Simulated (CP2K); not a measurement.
**SnH3F (SnFH3): a first try and a second**

Wanted: the energy of SnH3F (SnFH3), GFN2-xTB.

The results are computed with CP2K 2026.2.

3 further runs of the same task are left out: 2 that didn't finish, 1 set aside as unsound or not needed.

## (1) Starting point

The species is SnH3F (5 atoms), meant as a singlet with charge 0. SMILES: `[H][Sn]([H])([H])[F]`. Geometry: a GFN2-xTB relaxation, a rough one for these elements and not checked as a minimum.

Bond lengths: Sn1–F2 1.924 Å, Sn1–H3 1.664 Å, Sn1–H4 1.662 Å, Sn1–H5 1.663 Å. Angles: F2–Sn1–H3 102.5°, F2–Sn1–H4 102.8°, F2–Sn1–H5 102.6°, H3–Sn1–H4 115.3°, H3–Sn1–H5 115.3°, H4–Sn1–H5 115.5°.

## (2) Try one

Input file molecule.xyz:

```xyz
5

Sn    -0.002590     0.002420    -0.166930
F      0.011740    -0.019270     1.757340
H      1.619230     0.010970    -0.538180
H     -0.817750     1.408460    -0.512480
H     -0.810630    -1.402580    -0.539750
```

Input file mol.inp:

```
&GLOBAL
 PROJECT_NAME mol
 RUN_TYPE ENERGY
 PRINT_LEVEL MEDIUM
&END

&FORCE_EVAL
 METHOD QS
 &DFT
  CHARGE 0
  MULTIPLICITY 1
  &QS
   METHOD XTB
   EPS_DEFAULT 1.0E-10
   &XTB
    GFN_TYPE TBLITE
    &TBLITE
     METHOD GFN2
    &END
    CHECK_ATOMIC_CHARGES F
   &END
  &END
  &POISSON
   PERIODIC NONE
   POISSON_SOLVER ANALYTIC
  &END
  &SCF
   SCF_GUESS ATOMIC
   EPS_SCF 1.0E-06
   MAX_SCF 150
   ADDED_MOS 2
   &DIAGONALIZATION
    ALGORITHM STANDARD
   &END
   &MIXING
    METHOD DIRECT_P_MIXING
    ALPHA 0.4
   &END
   &SMEAR ON
    METHOD FERMI_DIRAC
    ELECTRONIC_TEMPERATURE [K] 300
   &END
  &END
  &PRINT
   &MOMENTS
    PERIODIC F
    REFERENCE COM
    MAX_MOMENT 1
   &END
   &MO ON
    ENERGIES T
    OCCUPATION_NUMBERS T
    NDIGITS 6
    &EACH
     QS_SCF 0
    &END
    ADD_LAST NUMERIC
   &END
   &HIRSHFELD OFF
   &END
  &END
 &END
 &SUBSYS
  &CELL
   ABC [Ang] 18.4 18.8 18.3
   PERIODIC NONE
  &END
  &TOPOLOGY
   COORD_FILE_NAME molecule.xyz
   COORD_FILE_FORMAT XYZ
   &CENTER_COORDINATES
   &END
  &END
 &END
&END
```

Launch:

```sh
$ OMP_NUM_THREADS=1 cp2k.psmp mol.inp > mol.out
```

Output:

```text
*******************************************************************************
 *   ___                                                                       *
 *  /   \                                                                      *
 * [ABORT]                                                                     *
 *  \___/                            Unknown unit: Ang                         *
 *    |                                                                        *
 *  O/|                                                                        *
 * /| |                                                                        *
 * / \                                                   common/cp_units.F:384 *
 *******************************************************************************

 ===== Routine Calling Stack =====

            6 val_create_parsing
            5 section_vals_parse
            4 section_vals_parse
            3 section_vals_parse
            2 section_vals_parse
            1 read_input
```

Run time: 0.84 s. Hardware: 1 thread of Intel Xeon 6975P-C (Granite Rapids), shared host; peak memory 0.16 GiB.

## (3) What went wrong

The input was rejected.

The log says `\___/                            Unknown unit: Ang`. Cause: the input holds a word that the program doesn't know.

## (4) Second attempt

molecule.xyz is that of step 2.

Input file molecule.inp:

```
&FORCE_EVAL
   METHOD Quickstep
   &DFT
      CHARGE 0
      MULTIPLICITY 1
      # Quickstep
      &QS
         METHOD XTB
         EPS_DEFAULT 1.0E-10
         &XTB
            GFN_TYPE TBLITE
            &TBLITE
               METHOD GFN2
            &END
            CHECK_ATOMIC_CHARGES F
         &END
      &END
      &POISSON
         PERIODIC NONE
         POISSON_SOLVER ANALYTIC
      &END
      &SCF
         SCF_GUESS ATOMIC
         EPS_SCF 1.0E-06
         MAX_SCF 150
         ADDED_MOS 2
         &DIAGONALIZATION
            ALGORITHM STANDARD
         &END
         &MIXING
            METHOD DIRECT_P_MIXING
            ALPHA 0.4
         &END
         &SMEAR ON
            METHOD FERMI_DIRAC
            ELECTRONIC_TEMPERATURE [K] 300
         &END
      &END
      &PRINT
         &MOMENTS
            PERIODIC F
            REFERENCE COM
            MAX_MOMENT 1
         &END
         &MO ON
            ENERGIES T
            OCCUPATION_NUMBERS T
            NDIGITS 6
            &EACH
               QS_SCF 0
            &END
            ADD_LAST NUMERIC
         &END
         &HIRSHFELD OFF
         &END
      &END
   &END
   &SUBSYS
      &CELL
         ABC [angstrom] 18.4 18.8 18.3
         PERIODIC NONE
      &END
      &TOPOLOGY
         COORD_FILE_NAME molecule.xyz
         COORD_FILE_FORMAT XYZ
         &CENTER_COORDINATES
         &END
      &END
   &END
&END
&GLOBAL
   PROJECT molecule
   RUN_TYPE ENERGY
   PRINT_LEVEL MEDIUM
&END
```

Launch:

```sh
$ OMP_NUM_THREADS=1 cp2k.psmp molecule.inp > molecule.out
```

Output:

```text
CP2K| version string:                                       CP2K version 2026.2
[...]
 GLOBAL| Method name                                                        CP2K
[...]
 GLOBAL| Run type                                                         ENERGY
[...]
                             - Atoms:                                          5
[...]
                             - Spherical basis functions:                     16
[...]
 Number of electrons:                                                         14
[...]
  *** SCF run converged in    19 steps ***
[...]
  Fermi energy:                                                -0.24673927732422
[...]
 TB_DIPOLE| Moment [Debye]         -0.02819309       0.03745875      -3.07570124
 TB_DIPOLE| Derivative [a.u.]       0.00000000       0.00000000       0.00000000
[...]
 ENERGY| Total FORCE_EVAL ( QS ) energy [hartree]             -8.357548490841729
[...]
```

Run time: 0.88 s. Hardware: 1 thread of Intel Xeon 6975P-C (Granite Rapids), shared host; peak memory 0.19 GiB.

## (5) Results

Level: GFN2-xTB.

| quantity | value |
| --- | --- |
| total energy | -8.35755 Eh |
| dipole moment (from atomic charges alone) | 3.08 D |
| HOMO energy | -12.31 eV |
| LUMO energy | -5.80 eV |
| HOMO–LUMO gap | 6.51 eV |

What this shows: The dipole comes from point charges on the atoms alone, without atomic dipoles, so it is partial.
